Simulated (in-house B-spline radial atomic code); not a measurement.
**Og⁶⁶⁺: excited configurations in jj coupling**

Aim: the energies of several excited configurations of Og⁶⁶⁺ above a reference configuration, each from its own self-consistent run.

The numbers are computed with in-house B-spline radial atomic code version 1 (Dirac-Hartree-Fock, average of configuration, Fermi nucleus, basis-set limit), except any that are marked as measured or tabulated.

## 1. Starting point

```
element       : oganesson (Z = 118)
charge        : +66
electrons     : 52
configuration : 1s2 2s2 2p6 3s2 3p6 3d10 4s2 4p6 4d10 4f-6
Hamiltonian   : Dirac-Coulomb
nucleus       : Fermi, rms radius 6.135 fm
```

In configurations, a minus sign after the shell means j = l − 1/2 and a plus sign j = l + 1/2; the count of electrons follows.

The configuration is taken from the isoelectronic series, and need not be the lowest at this charge.

Settings, as recorded:

```ini
Z = 118
electrons = 52.0
configuration = 1s2 2s2 2p6 3s2 3p6 3d10 4s2 4p6 4d10 4f-6
hamiltonian = dirac
method = hf
spin_polarised = False
nucleus = fermi
rms_radius = 6.1351936736526005
mass_number = 295
atomic_mass = 295.216178
speed_of_light = 137.035999084
```

The reference is known from an earlier run: -51406.322941 hartree in all. Up to eight levels, counted from the top:

```tsv
orbital	occupation	energy (eV)	<r> (bohr)
3d3/2	4	-11325.1	0.09662
3d5/2	6	-10718.3	0.1029
4s1/2	2	-7082.34	0.2016
4p1/2	2	-6834.13	0.1959
4p3/2	4	-5645.84	0.2352
4d3/2	4	-5260.65	0.2236
4d5/2	6	-5045.12	0.2339
4f5/2	6	-4591.15	0.2090
```

## 2. Run with 1s2 2s2 2p6 3s2 3p6 3d10 4s2 4p6 4d10 4f+5 6s1

The settings differ from step 1 so:

```diff
@@ -2,3 +2,3 @@
 electrons = 52.0
-configuration = 1s2 2s2 2p6 3s2 3p6 3d10 4s2 4p6 4d10 4f-6
+configuration = 1s2 2s2 2p6 3s2 3p6 3d10 4s2 4p6 4d10 4f+5 6s1
 hamiltonian = dirac
```

Results of the run (chosen fields of its result record, rounded):

```text
{
  "status": "converged",
  "scf [iteration, energy, orbital gradient]": [
    [1, -51131.4256611, 14.4],
    [2, -51311.6200465, 1.62],
    [3, -51315.7415844, 0.675],
    [4, -51316.4590521, 0.281],
    [5, -51316.6051154, 0.0477],
    [6, -51316.6094258, 0.000538],
    [7, -51316.6094262, 1.25e-05],
    [8, -51316.6094262, 1.1e-07]
  ],
  "energy [hartree]": {"total": -51316.6094262, "kinetic": 79920.029542, "nuclear": -140532.66098, "coulomb": 9884.84581915, "exact_exchange": -588.823807789},
  "breit [hartree]": {"gaunt": 106.4263, "retardation": -10.34399, "frequency_dependence": -3.185092},
  "qed [hartree]": {"uehling": -46.71135, "wichmann_kroll": 3.016931},
  "recoil [hartree]": 0.04327838,
  "orbitals [hartree, bohr; first row names the columns]": [
    ["name", "occ", "eps", "<r>"],
    ["1s1/2", 2.0, -8321.9933, 0.0088233],
    ["2s1/2", 2.0, -1854.338, 0.036108],
    ["2p1/2", 2.0, -1817.5163, 0.027423],
    ["2p3/2", 4.0, -1273.8911, 0.041938],
    ["3s1/2", 2.0, -603.58722, 0.096261],
    ["3p1/2", 2.0, -584.40208, 0.088287],
    ["3p3/2", 4.0, -449.28856, 0.11343],
    ["3d3/2", 4.0, -418.33772, 0.096298],
    ["3d5/2", 6.0, -397.50424, 0.103],
    ["4s1/2", 2.0, -262.47234, 0.20102],
    ["4p1/2", 2.0, -252.69406, 0.19539],
    ["4p3/2", 4.0, -209.59521, 0.23422],
    ["4d3/2", 4.0, -194.20741, 0.2231],
    ["4d5/2", 6.0, -187.91802, 0.2324],
    ["4f7/2", 5.0, -168.55044, 0.21208],
    ["6s1/2", 1.0, -90.014881, 0.56072]
  ],
  "sum_r [bohr^k]": {"-1": 1192.523, "1": 7.776037, "2": 1.865793},
  "energy_minus_base [hartree]": 89.7135152
}
```

Run time: 0.5 s. Hardware: 1 thread, shared host.

energy_minus_base is the energy less that of the reference run.

## 3. Run with 1s2 2s2 2p6 3s2 3p6 3d10 4s2 4p6 4d10 4f+5 7g+1

The settings differ from step 2 so:

```diff
@@ -2,3 +2,3 @@
 electrons = 52.0
-configuration = 1s2 2s2 2p6 3s2 3p6 3d10 4s2 4p6 4d10 4f+5 6s1
+configuration = 1s2 2s2 2p6 3s2 3p6 3d10 4s2 4p6 4d10 4f+5 7g+1
 hamiltonian = dirac
```

Results of the run:

```text
{
  "status": "converged",
  "scf [iteration, energy, orbital gradient]": [
    [1, -51087.7440929, 14.4],
    [2, -51269.0283097, 1.61],
    [3, -51273.1256481, 0.667],
    [4, -51273.8407472, 0.277],
    [5, -51273.9868709, 0.047],
    [6, -51273.9911218, 0.000537],
    [7, -51273.9911222, 1.27e-05],
    [8, -51273.9911222, 1.12e-07]
  ],
  "energy [hartree]": {"total": -51273.9911222, "kinetic": 79840.2693731, "nuclear": -140373.354865, "coulomb": 9847.48020449, "exact_exchange": -588.385834458},
  "breit [hartree]": {"gaunt": 106.3165, "retardation": -10.32948, "frequency_dependence": -3.187312},
  "qed [hartree]": {"uehling": -46.65848, "wichmann_kroll": 3.013923},
  "recoil [hartree]": 0.0432179,
  "orbitals [hartree, bohr; first row names the columns]": [
    ["name", "occ", "eps", "<r>"],
    ["1s1/2", 2.0, -8323.025, 0.0088233],
    ["2s1/2", 2.0, -1855.2063, 0.036107],
    ["2p1/2", 2.0, -1818.4417, 0.027421],
    ["2p3/2", 4.0, -1274.7576, 0.041936],
    ["3s1/2", 2.0, -604.31765, 0.096256],
    ["3p1/2", 2.0, -585.16819, 0.088277],
    ["3p3/2", 4.0, -450.01414, 0.11341],
    ["3d3/2", 4.0, -419.08924, 0.09628],
    ["3d5/2", 6.0, -398.24743, 0.10298],
    ["4s1/2", 2.0, -263.08469, 0.20101],
    ["4p1/2", 2.0, -253.33342, 0.19534],
    ["4p3/2", 4.0, -210.21152, 0.23414],
    ["4d3/2", 4.0, -194.83336, 0.22301],
    ["4d5/2", 6.0, -188.54483, 0.2323],
    ["4f7/2", 5.0, -169.19434, 0.21197],
    ["7g9/2", 1.0, -47.394162, 0.90697]
  ],
  "sum_r [bohr^k]": {"-1": 1191.171, "1": 8.120161, "2": 2.447229},
  "energy_minus_base [hartree]": 132.331819
}
```

Run time: 0.58 s. Hardware: 1 thread, shared host.

## 4. 1s2 2s2 2p6 3s2 3p6 3d10 4s2 4p6 4d-4 4d+5 4f-2 4f+4 8s1

The settings differ from step 3 so:

```diff
@@ -2,3 +2,3 @@
 electrons = 52.0
-configuration = 1s2 2s2 2p6 3s2 3p6 3d10 4s2 4p6 4d10 4f+5 7g+1
+configuration = 1s2 2s2 2p6 3s2 3p6 3d10 4s2 4p6 4d-4 4d+5 4f-2 4f+4 8s1
 hamiltonian = dirac
```

Results of the run:

```text
{
  "status": "converged",
  "scf [iteration, energy, orbital gradient]": [
    [1, -51063.6821231, 16.0],
    [2, -51251.1344601, 1.84],
    [3, -51255.925211, 0.744],
    [4, -51256.7453597, 0.299],
    [5, -51256.9078436, 0.0595],
    [6, -51256.9131743, 0.000601],
    [7, -51256.9131749, 1.25e-05],
    [8, -51256.9131749, 1.07e-07]
  ],
  "energy [hartree]": {"total": -51256.9131749, "kinetic": 79840.6493962, "nuclear": -140357.741473, "coulomb": 9842.02244983, "exact_exchange": -581.843547891},
  "breit [hartree]": {"gaunt": 106.2725, "retardation": -10.3122, "frequency_dependence": -3.179336},
  "qed [hartree]": {"uehling": -46.67898, "wichmann_kroll": 3.015094},
  "recoil [hartree]": 0.04317016,
  "orbitals [hartree, bohr; first row names the columns]": [
    ["name", "occ", "eps", "<r>"],
    ["1s1/2", 2.0, -8323.2799, 0.0088233],
    ["2s1/2", 2.0, -1855.3883, 0.036104],
    ["2p1/2", 2.0, -1818.6834, 0.02742],
    ["2p3/2", 4.0, -1274.8519, 0.041929],
    ["3s1/2", 2.0, -604.17593, 0.096249],
    ["3p1/2", 2.0, -585.17194, 0.088285],
    ["3p3/2", 4.0, -449.78339, 0.1134],
    ["3d3/2", 4.0, -419.26612, 0.096342],
    ["3d5/2", 6.0, -397.89677, 0.10305],
    ["4s1/2", 2.0, -263.00831, 0.20108],
    ["4p1/2", 2.0, -253.52828, 0.19542],
    ["4p3/2", 4.0, -210.02867, 0.23435],
    ["4d3/2", 4.0, -195.23196, 0.223],
    ["4d5/2", 5.0, -188.43829, 0.23245],
    ["4f5/2", 2.0, -171.20164, 0.20797],
    ["4f7/2", 4.0, -168.95705, 0.21224],
    ["8s1/2", 1.0, -45.810689, 1.0982]
  ],
  "sum_r [bohr^k]": {"-1": 1191.039, "1": 8.286514, "2": 2.844893},
  "energy_minus_base [hartree]": 149.409766
}
```

Run time: 0.61 s. Hardware: 1 thread, shared host.

## 5. Configuration 1s2 2s2 2p6 3s2 3p6 3d10 4s2 4p6 4d10 4f-5 7p+1

The settings differ from step 4 so:

```diff
@@ -2,3 +2,3 @@
 electrons = 52.0
-configuration = 1s2 2s2 2p6 3s2 3p6 3d10 4s2 4p6 4d-4 4d+5 4f-2 4f+4 8s1
+configuration = 1s2 2s2 2p6 3s2 3p6 3d10 4s2 4p6 4d10 4f-5 7p+1
 hamiltonian = dirac
```

Results of the run:

```text
{
  "status": "converged",
  "scf [iteration, energy, orbital gradient]": [
    [1, -51105.8144321, 14.5],
    [2, -51288.3972392, 1.63],
    [3, -51292.5283975, 0.675],
    [4, -51293.2478588, 0.28],
    [5, -51293.3945806, 0.0474],
    [6, -51293.3988759, 0.000504],
    [7, -51293.3988763, 1.09e-05],
    [8, -51293.3988763, 7.96e-08]
  ],
  "energy [hartree]": {"total": -51293.3988763, "kinetic": 79882.7179868, "nuclear": -140452.826595, "coulomb": 9867.996013, "exact_exchange": -591.286281315},
  "breit [hartree]": {"gaunt": 106.6416, "retardation": -10.3395, "frequency_dependence": -3.187498},
  "qed [hartree]": {"uehling": -46.65594, "wichmann_kroll": 3.013782},
  "recoil [hartree]": 0.04319507,
  "orbitals [hartree, bohr; first row names the columns]": [
    ["name", "occ", "eps", "<r>"],
    ["1s1/2", 2.0, -8322.3458, 0.0088233],
    ["2s1/2", 2.0, -1854.568, 0.036108],
    ["2p1/2", 2.0, -1817.7932, 0.027423],
    ["2p3/2", 4.0, -1274.1173, 0.041936],
    ["3s1/2", 2.0, -603.85168, 0.096278],
    ["3p1/2", 2.0, -585.00853, 0.088357],
    ["3p3/2", 4.0, -449.35505, 0.11341],
    ["3d3/2", 4.0, -419.40594, 0.096528],
    ["3d5/2", 6.0, -397.23254, 0.10288],
    ["4s1/2", 2.0, -262.91778, 0.2011],
    ["4p1/2", 2.0, -253.74895, 0.19538],
    ["4p3/2", 4.0, -209.87504, 0.23436],
    ["4d3/2", 4.0, -195.63471, 0.2227],
    ["4d5/2", 6.0, -187.82369, 0.23281],
    ["4f5/2", 5.0, -171.32978, 0.20782],
    ["7p3/2", 1.0, -55.683024, 0.89013]
  ],
  "sum_r [bohr^k]": {"-1": 1191.844, "1": 8.086037, "2": 2.391443},
  "energy_minus_base [hartree]": 112.924065
}
```

Run time: 0.52 s. Hardware: 1 thread, shared host.

## 6. Configuration 1s2 2s2 2p6 3s2 3p6 3d10 4s2 4p6 4d-3 4d+6 4f-2 4f+4 6p-1

The settings differ from step 5 so:

```diff
@@ -2,3 +2,3 @@
 electrons = 52.0
-configuration = 1s2 2s2 2p6 3s2 3p6 3d10 4s2 4p6 4d10 4f-5 7p+1
+configuration = 1s2 2s2 2p6 3s2 3p6 3d10 4s2 4p6 4d-3 4d+6 4f-2 4f+4 6p-1
 hamiltonian = dirac
```

Results of the run:

```text
{
  "status": "converged",
  "scf [iteration, energy, orbital gradient]": [
    [1, -51099.7837995, 14.7],
    [2, -51286.1599839, 1.84],
    [3, -51290.9588702, 0.745],
    [4, -51291.7788912, 0.301],
    [5, -51291.9409446, 0.0591],
    [6, -51291.9463084, 0.000643],
    [7, -51291.946309, 1.26e-05],
    [8, -51291.946309, 1.3e-07]
  ],
  "energy [hartree]": {"total": -51291.946309, "kinetic": 79885.2829867, "nuclear": -140479.957795, "coulomb": 9884.85039535, "exact_exchange": -582.121895688},
  "breit [hartree]": {"gaunt": 106.3135, "retardation": -10.32349, "frequency_dependence": -3.17846},
  "qed [hartree]": {"uehling": -46.6809, "wichmann_kroll": 3.015621},
  "recoil [hartree]": 0.04307021,
  "orbitals [hartree, bohr; first row names the columns]": [
    ["name", "occ", "eps", "<r>"],
    ["1s1/2", 2.0, -8322.2984, 0.0088234],
    ["2s1/2", 2.0, -1854.5144, 0.036105],
    ["2p1/2", 2.0, -1817.7696, 0.027418],
    ["2p3/2", 4.0, -1274.0532, 0.04193],
    ["3s1/2", 2.0, -603.31677, 0.096253],
    ["3p1/2", 2.0, -584.29724, 0.088287],
    ["3p3/2", 4.0, -448.95422, 0.11341],
    ["3d3/2", 4.0, -418.28705, 0.096462],
    ["3d5/2", 6.0, -397.12511, 0.10295],
    ["4s1/2", 2.0, -262.18553, 0.20112],
    ["4p1/2", 2.0, -252.42548, 0.19537],
    ["4p3/2", 4.0, -209.37217, 0.23437],
    ["4d3/2", 3.0, -194.39315, 0.22296],
    ["4d5/2", 6.0, -187.65849, 0.23261],
    ["4f5/2", 2.0, -170.21581, 0.20796],
    ["4f7/2", 4.0, -168.27083, 0.21236],
    ["6p1/2", 1.0, -87.540501, 0.56253]
  ],
  "sum_r [bohr^k]": {"-1": 1192.075, "1": 7.761577, "2": 1.860798},
  "energy_minus_base [hartree]": 114.376632
}
```

Wall time 0.59 s (1 thread, shared host).

## 7. Run with 1s2 2s2 2p6 3s2 3p6 3d10 4s2 4p6 4d10 4f-4 4f+2

The settings differ from step 6 so:

```diff
@@ -2,3 +2,3 @@
 electrons = 52.0
-configuration = 1s2 2s2 2p6 3s2 3p6 3d10 4s2 4p6 4d-3 4d+6 4f-2 4f+4 6p-1
+configuration = 1s2 2s2 2p6 3s2 3p6 3d10 4s2 4p6 4d10 4f-4 4f+2
 hamiltonian = dirac
```

Results of the run:

```text
{
  "status": "converged",
  "scf [iteration, energy, orbital gradient]": [
    [1, -51212.3462288, 14.4],
    [2, -51395.5832179, 1.69],
    [3, -51400.4186444, 0.689],
    [4, -51401.2401476, 0.281],
    [5, -51401.4014667, 0.0514],
    [6, -51401.4069063, 0.000563],
    [7, -51401.4069068, 1.36e-05],
    [8, -51401.4069068, 8.71e-08]
  ],
  "energy [hartree]": {"total": -51401.4069068, "kinetic": 79976.9831548, "nuclear": -140797.895959, "coulomb": 10010.8270214, "exact_exchange": -591.32112441},
  "breit [hartree]": {"gaunt": 106.572, "retardation": -10.3471, "frequency_dependence": -3.179819},
  "qed [hartree]": {"uehling": -46.65167, "wichmann_kroll": 3.013481},
  "recoil [hartree]": 0.04315708,
  "orbitals [hartree, bohr; first row names the columns]": [
    ["name", "occ", "eps", "<r>"],
    ["1s1/2", 2.0, -8319.3753, 0.0088232],
    ["2s1/2", 2.0, -1851.4685, 0.036106],
    ["2p1/2", 2.0, -1814.7333, 0.027421],
    ["2p3/2", 4.0, -1270.995, 0.041935],
    ["3s1/2", 2.0, -600.68654, 0.096297],
    ["3p1/2", 2.0, -581.75171, 0.088357],
    ["3p3/2", 4.0, -446.33428, 0.11348],
    ["3d3/2", 4.0, -416.06073, 0.09652],
    ["3d5/2", 6.0, -394.28727, 0.10299],
    ["4s1/2", 2.0, -260.34926, 0.20155],
    ["4p1/2", 2.0, -250.99378, 0.19587],
    ["4p3/2", 4.0, -207.62554, 0.23511],
    ["4d3/2", 4.0, -193.01406, 0.2237],
    ["4d5/2", 6.0, -185.69965, 0.23367],
    ["4f5/2", 4.0, -168.64476, 0.20896],
    ["4f7/2", 2.0, -166.28244, 0.21344]
  ],
  "sum_r [bohr^k]": {"-1": 1194.769, "1": 7.434492, "2": 1.570057},
  "energy_minus_base [hartree]": 4.91603453
}
```

Wall time 0.52 s (1 thread, shared host).

## 8. All configurations in order

| net move | configuration | energy above the reference (eV) | largest <r> (bohr) |
| --- | --- | --- | --- |
| 2×4f5/2 → 2×4f7/2 | 1s2 2s2 2p6 3s2 3p6 3d10 4s2 4p6 4d10 4f-4 4f+2 | 133.77 | 0.235 |
| 6×4f5/2 → 5×4f7/2, 6s | 1s2 2s2 2p6 3s2 3p6 3d10 4s2 4p6 4d10 4f+5 6s1 | 2441.23 | 0.561 |
| 4f5/2 → 7p3/2 | 1s2 2s2 2p6 3s2 3p6 3d10 4s2 4p6 4d10 4f-5 7p+1 | 3072.82 | 0.890 |
| 4d3/2, 4×4f5/2 → 4×4f7/2, 6p1/2 | 1s2 2s2 2p6 3s2 3p6 3d10 4s2 4p6 4d-3 4d+6 4f-2 4f+4 6p-1 | 3112.35 | 0.563 |
| 6×4f5/2 → 5×4f7/2, 7g9/2 | 1s2 2s2 2p6 3s2 3p6 3d10 4s2 4p6 4d10 4f+5 7g+1 | 3600.93 | 0.907 |
| 4d5/2, 4×4f5/2 → 4×4f7/2, 8s | 1s2 2s2 2p6 3s2 3p6 3d10 4s2 4p6 4d-4 4d+5 4f-2 4f+4 8s1 | 4065.65 | 1.10 |

**Reading.** The lowest of them is 2×4f5/2 → 2×4f7/2 at 133.77 eV and the highest 4d5/2, 4×4f5/2 → 4×4f7/2, 8s at 4065.65 eV. These are averages over configurations, without correlation, not spectroscopic levels.
